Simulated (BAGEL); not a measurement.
# C7H8OSi (SMILES C1=C[C@H]2C=C[Si@H](C=C2)O1): levels of theory compared

We compute a comparison of 6 runs (HF/3-21G, HF/6-31G, PBE0/3-21G, B3LYP/6-31G*, PBE0/def2-SVP) of C7H8OSi. 

Program for the calculation: BAGEL 1.2.2.

### 1 Starting point

C7H8OSi: 17 atoms, total charge 0, spin state singlet. SMILES: `C1=C[C@H]2C=C[Si@H](C=C2)O1`. The coordinates come from a GFN2-xTB relaxation.

Some bond lengths: C1–C2 1.327 Å, C2–C3 1.520 Å, C3–C4 1.510 Å, C4–C5 1.328 Å, C5–Si6 1.881 Å, Si6–C7 1.881 Å, C3–C8 1.510 Å, C7–C8 1.328 Å, C1–O9 1.347 Å, Si6–O9 1.655 Å, C1–H10 1.085 Å, C2–H11 1.079 Å, C3–H12 1.093 Å, C4–H13 1.084 Å, C5–H14 1.080 Å, Si6–H15 1.447 Å. Some angles: C1–C2–C3 126.8°, C2–C1–O9 127.9°, C2–C3–C4 108.9°, C2–C3–C8 108.9°, C4–C3–C8 113.4°, C3–C4–C5 122.1°, C4–C5–Si6 113.5°, C5–Si6–C7 99.1°, C5–Si6–O9 105.1°, C7–Si6–O9 105.1°.

### 2 A single-point energy at HF/3-21G (run 1)

calc.json

```json
{ "bagel": [

{
  "title": "molecule",
  "basis": "3-21g",
  "df_basis": "cc-pv5z-jkfit",
  "geometry": [
    { "atom": "C", "xyz": [    -1.34639207,    -3.37828229,     0.00000000 ] },
    { "atom": "C", "xyz": [    -2.76502837,    -1.30954241,     0.00000000 ] },
    { "atom": "C", "xyz": [    -1.84080112,     1.41075614,     0.00000000 ] },
    { "atom": "C", "xyz": [    -0.34559311,     1.87736732,     2.38581703 ] },
    { "atom": "C", "xyz": [     1.97209929,     0.96969406,     2.70487839 ] },
    { "atom": "Si", "xyz": [     3.09170532,    -1.04562326,     0.00000000 ] },
    { "atom": "C", "xyz": [     1.97209929,     0.96969406,    -2.70487839 ] },
    { "atom": "C", "xyz": [    -0.34559311,     1.87736732,    -2.38581703 ] },
    { "atom": "O", "xyz": [     1.19523288,    -3.53242725,     0.00000000 ] },
    { "atom": "H", "xyz": [    -2.21855737,    -5.23386106,     0.00000000 ] },
    { "atom": "H", "xyz": [    -4.78779121,    -1.56849158,     0.00000000 ] },
    { "atom": "H", "xyz": [    -3.50122787,     2.64079777,     0.00000000 ] },
    { "atom": "H", "xyz": [    -1.30077408,     2.96571728,     3.83410313 ] },
    { "atom": "H", "xyz": [     2.98880974,     1.32311064,     4.43777614 ] },
    { "atom": "H", "xyz": [     5.54371946,    -2.25514247,     0.00000000 ] },
    { "atom": "H", "xyz": [     2.98880974,     1.32311064,    -4.43777614 ] },
    { "atom": "H", "xyz": [    -1.30077408,     2.96571728,    -3.83410313 ] }
  ]
},

{
  "title": "hf",
  "df": false
},

{
  "title": "print",
  "file": "orbitals.molden",
  "orbitals": true
}

]}
```

Command:

```bash
BAGEL_NUM_THREADS=1 BAGEL calc.json > calc.out
```

The program printed:

```text
* using 1 threads per process

  ===============================================================
  ===============================================================

  *** Geometry ***

  { "atom" : "C", "xyz" : [     -1.346392,     -3.378282,      0.000000 ] },
  { "atom" : "C", "xyz" : [     -2.765028,     -1.309542,      0.000000 ] },
  { "atom" : "C", "xyz" : [     -1.840801,      1.410756,      0.000000 ] },
[... 13 lines of this table left out ...]
  { "atom" : "H", "xyz" : [     -1.300774,      2.965717,     -3.834103 ] },

  Number of auxiliary basis functions:     2013

  Since a DF basis is specified, we compute 2- and 3-index integrals:
    o Being stored without compression. Storage requirement is 0.164 GB

  Number of basis functions:      101
  Number of electrons      :       72

    * METHOD: MOLECULE                            12.08

  *** RHF ***

  === Nuclear Repulsion ===
   520.8927395920

      * DIIS with orbital gradients will be used.

  === RHF iteration (3-21g) ===
      0       -600.57490925          0.04706011           0.90
      1       -625.25627780          0.06057363           0.90
      2       -629.47006489          0.02318211           0.88
[... 14 lines of this table left out ...]
     17       -630.06668648          0.00000001           0.67
    * SCF iteration converged.

    * Permanent dipole moment:
           (    0.318568,    -0.625311,    -0.000000) a.u.

    * METHOD: HF                                  14.76

    * METHOD: PRINT                                0.02

  ===============================================================
```

Wall time 27 s (1 thread of Intel Xeon Platinum 8375C at 2.90GHz (Ice Lake), shared host); peak memory 0.26 GiB.

### 3 The energy at HF/6-31G (run 2)

input.json

```json
{ "bagel": [

{
  "title": "molecule",
  "basis": "6-31g",
  "df_basis": "cc-pv5z-jkfit",
  "angstrom": false,
  "geometry": [
    { "atom": "C", "xyz": [    -1.34639207,    -3.37828229,     0.00000000 ] },
    { "atom": "C", "xyz": [    -2.76502837,    -1.30954241,     0.00000000 ] },
    { "atom": "C", "xyz": [    -1.84080112,     1.41075614,     0.00000000 ] },
    { "atom": "C", "xyz": [    -0.34559311,     1.87736732,     2.38581703 ] },
    { "atom": "C", "xyz": [     1.97209929,     0.96969406,     2.70487839 ] },
    { "atom": "Si", "xyz": [     3.09170532,    -1.04562326,     0.00000000 ] },
    { "atom": "C", "xyz": [     1.97209929,     0.96969406,    -2.70487839 ] },
    { "atom": "C", "xyz": [    -0.34559311,     1.87736732,    -2.38581703 ] },
    { "atom": "O", "xyz": [     1.19523288,    -3.53242725,     0.00000000 ] },
    { "atom": "H", "xyz": [    -2.21855737,    -5.23386106,     0.00000000 ] },
    { "atom": "H", "xyz": [    -4.78779121,    -1.56849158,     0.00000000 ] },
    { "atom": "H", "xyz": [    -3.50122787,     2.64079777,     0.00000000 ] },
    { "atom": "H", "xyz": [    -1.30077408,     2.96571728,     3.83410313 ] },
    { "atom": "H", "xyz": [     2.98880974,     1.32311064,     4.43777614 ] },
    { "atom": "H", "xyz": [     5.54371946,    -2.25514247,     0.00000000 ] },
    { "atom": "H", "xyz": [     2.98880974,     1.32311064,    -4.43777614 ] },
    { "atom": "H", "xyz": [    -1.30077408,     2.96571728,    -3.83410313 ] }
  ]
},

{
  "title": "hf",
  "df": false
},

{
  "title": "print",
  "file": "orbitals.molden",
  "orbitals": true
}

]}
```

Command:

```bash
BAGEL_NUM_THREADS=1 BAGEL input.json > input.out
```

The program printed:

```text
* using 1 threads per process

  ===============================================================
  ===============================================================

  *** Geometry ***

  { "atom" : "C", "xyz" : [     -1.346392,     -3.378282,      0.000000 ] },
  { "atom" : "C", "xyz" : [     -2.765028,     -1.309542,      0.000000 ] },
  { "atom" : "C", "xyz" : [     -1.840801,      1.410756,      0.000000 ] },
[... 13 lines of this table left out ...]
  { "atom" : "H", "xyz" : [     -1.300774,      2.965717,     -3.834103 ] },

  Number of auxiliary basis functions:     2013

  Since a DF basis is specified, we compute 2- and 3-index integrals:
    o Being stored without compression. Storage requirement is 0.164 GB

  Number of basis functions:      101
  Number of electrons      :       72

    * METHOD: MOLECULE                            13.07

  *** RHF ***

  === Nuclear Repulsion ===
   520.8927395920

      * DIIS with orbital gradients will be used.

  === RHF iteration (6-31g) ===
      0       -599.90173546          0.06356671           2.75
      1       -623.47214628          0.08175960           2.77
      2       -632.19658138          0.02888153           2.65
[... 15 lines of this table left out ...]
     18       -633.29066053          0.00000001           1.81
    * SCF iteration converged.

    * Permanent dipole moment:
           (    0.337828,    -0.771129,    -0.000000) a.u.

    * METHOD: HF                                  45.08

    * METHOD: PRINT                                0.04

  ===============================================================
```

Wall time 59 s (1 thread of Intel Xeon Platinum 8375C at 2.90GHz (Ice Lake), shared host); peak memory 0.26 GiB.

Runs 3 to 5 aren't shown in full; the table further down has their settings and results.

### 4 Energy and forces at PBE0/def2-SVP (density fitting with cc-pv5z-jkfit) (run 6)

dft.json

```json
{ "bagel": [

{
  "title": "molecule",
  "basis": "svp",
  "df_basis": "cc-pv5z-jkfit",
  "angstrom": true,
  "geometry": [
    { "atom": "C", "xyz": [   -0.712480,   -1.787710,    0.000000 ] },
    { "atom": "C", "xyz": [   -1.463190,   -0.692980,    0.000000 ] },
    { "atom": "C", "xyz": [   -0.974110,    0.746540,    0.000000 ] },
    { "atom": "C", "xyz": [   -0.182880,    0.993460,    1.262520 ] },
    { "atom": "C", "xyz": [    1.043590,    0.513140,    1.431360 ] },
    { "atom": "Si", "xyz": [    1.636060,   -0.553320,    0.000000 ] },
    { "atom": "C", "xyz": [    1.043590,    0.513140,   -1.431360 ] },
    { "atom": "C", "xyz": [   -0.182880,    0.993460,   -1.262520 ] },
    { "atom": "O", "xyz": [    0.632490,   -1.869280,    0.000000 ] },
    { "atom": "H", "xyz": [   -1.174010,   -2.769640,    0.000000 ] },
    { "atom": "H", "xyz": [   -2.533590,   -0.830010,    0.000000 ] },
    { "atom": "H", "xyz": [   -1.852770,    1.397450,    0.000000 ] },
    { "atom": "H", "xyz": [   -0.688340,    1.569390,    2.028920 ] },
    { "atom": "H", "xyz": [    1.581610,    0.700160,    2.348370 ] },
    { "atom": "H", "xyz": [    2.933610,   -1.193370,    0.000000 ] },
    { "atom": "H", "xyz": [    1.581610,    0.700160,   -2.348370 ] },
    { "atom": "H", "xyz": [   -0.688340,    1.569390,   -2.028920 ] }
  ]
},
{
  "title": "force",
  "method": [
    {
      "title": "ks",
      "xc_func": "pbe0"
    }
  ]
}

]}
```

Command:

```bash
BAGEL_NUM_THREADS=1 BAGEL dft.json > dft.out
```

The program printed:

```text
* using 1 threads per process

  ===============================================================
  ===============================================================

  *** Geometry ***

  { "atom" : "C", "xyz" : [     -1.346392,     -3.378282,      0.000000 ] },
  { "atom" : "C", "xyz" : [     -2.765028,     -1.309542,      0.000000 ] },
  { "atom" : "C", "xyz" : [     -1.840801,      1.410756,      0.000000 ] },
[... 13 lines of this table left out ...]
  { "atom" : "H", "xyz" : [     -1.300774,      2.965717,     -3.834103 ] },

[... 14 lines left out ...]
    * Removing 42037 points whose weight is below 1.00e-10
[... 13 lines left out ...]
    * SCF iteration converged.
[... 1 line left out ...]
    * Permanent dipole moment:
[... 74 lines left out ...]
    * METHOD: FORCE                              129.47

  ===============================================================
```

Run time: 2.4 min. Hardware: 1 thread of Intel Xeon Platinum 8375C at 2.90GHz (Ice Lake), shared host; peak memory 4.7 GiB.

### 5 All runs side by side

| run | level | integral approximation | task | energy (Eh) | dipole moment (D) | wall time |
| --- | --- | --- | --- | --- | --- | --- |
| 1 | HF/3-21G | none | energy | -630.066686 | 1.78 | 27 s |
| 2 | HF/6-31G | none | energy | -633.290661 | 2.14 | 59 s |
| 3 | PBE0/3-21G (density fitting with cc-pv5z-jkfit) | cc-pv5z-jkfit | energy | -632.286480 | 1.57 | 66 s |
| 4 | B3LYP/6-31G* (density fitting with cc-pv5z-jkfit, spherical functions) | cc-pv5z-jkfit | gradient | -636.228858 | 1.37 | 2.2 min |
| 5 | B3LYP/6-31G* (density fitting with cc-pv5z-jkfit, Cartesian functions) | cc-pv5z-jkfit | gradient | -636.236813 | 1.37 | 3.3 min |
| 6 | PBE0/def2-SVP (density fitting with cc-pv5z-jkfit) | cc-pv5z-jkfit | gradient | -635.372976 | 1.25 | 2.4 min |

### 6 What came out

| quantity | value |
| --- | --- |
| run 6: total energy | -635.37298 Eh |
| run 6: dipole moment | 1.25 D |
| run 6: largest force on an atom | 1.803 eV/Å |

What this shows: The dipole moment (its size) runs from 1.25 D (PBE0/def2-SVP) to 2.14 D (HF/6-31G). The two ends differ in method and basis. Over runs 1, 2, 3 the HOMO–LUMO gap runs from 5.46 eV (PBE0/3-21G) to 11.74 eV (HF/3-21G). Exact exchange widens orbital gaps. Totals of different functionals can't be ranked against each other. All runs together took 10 min, the longest 3.3 min.
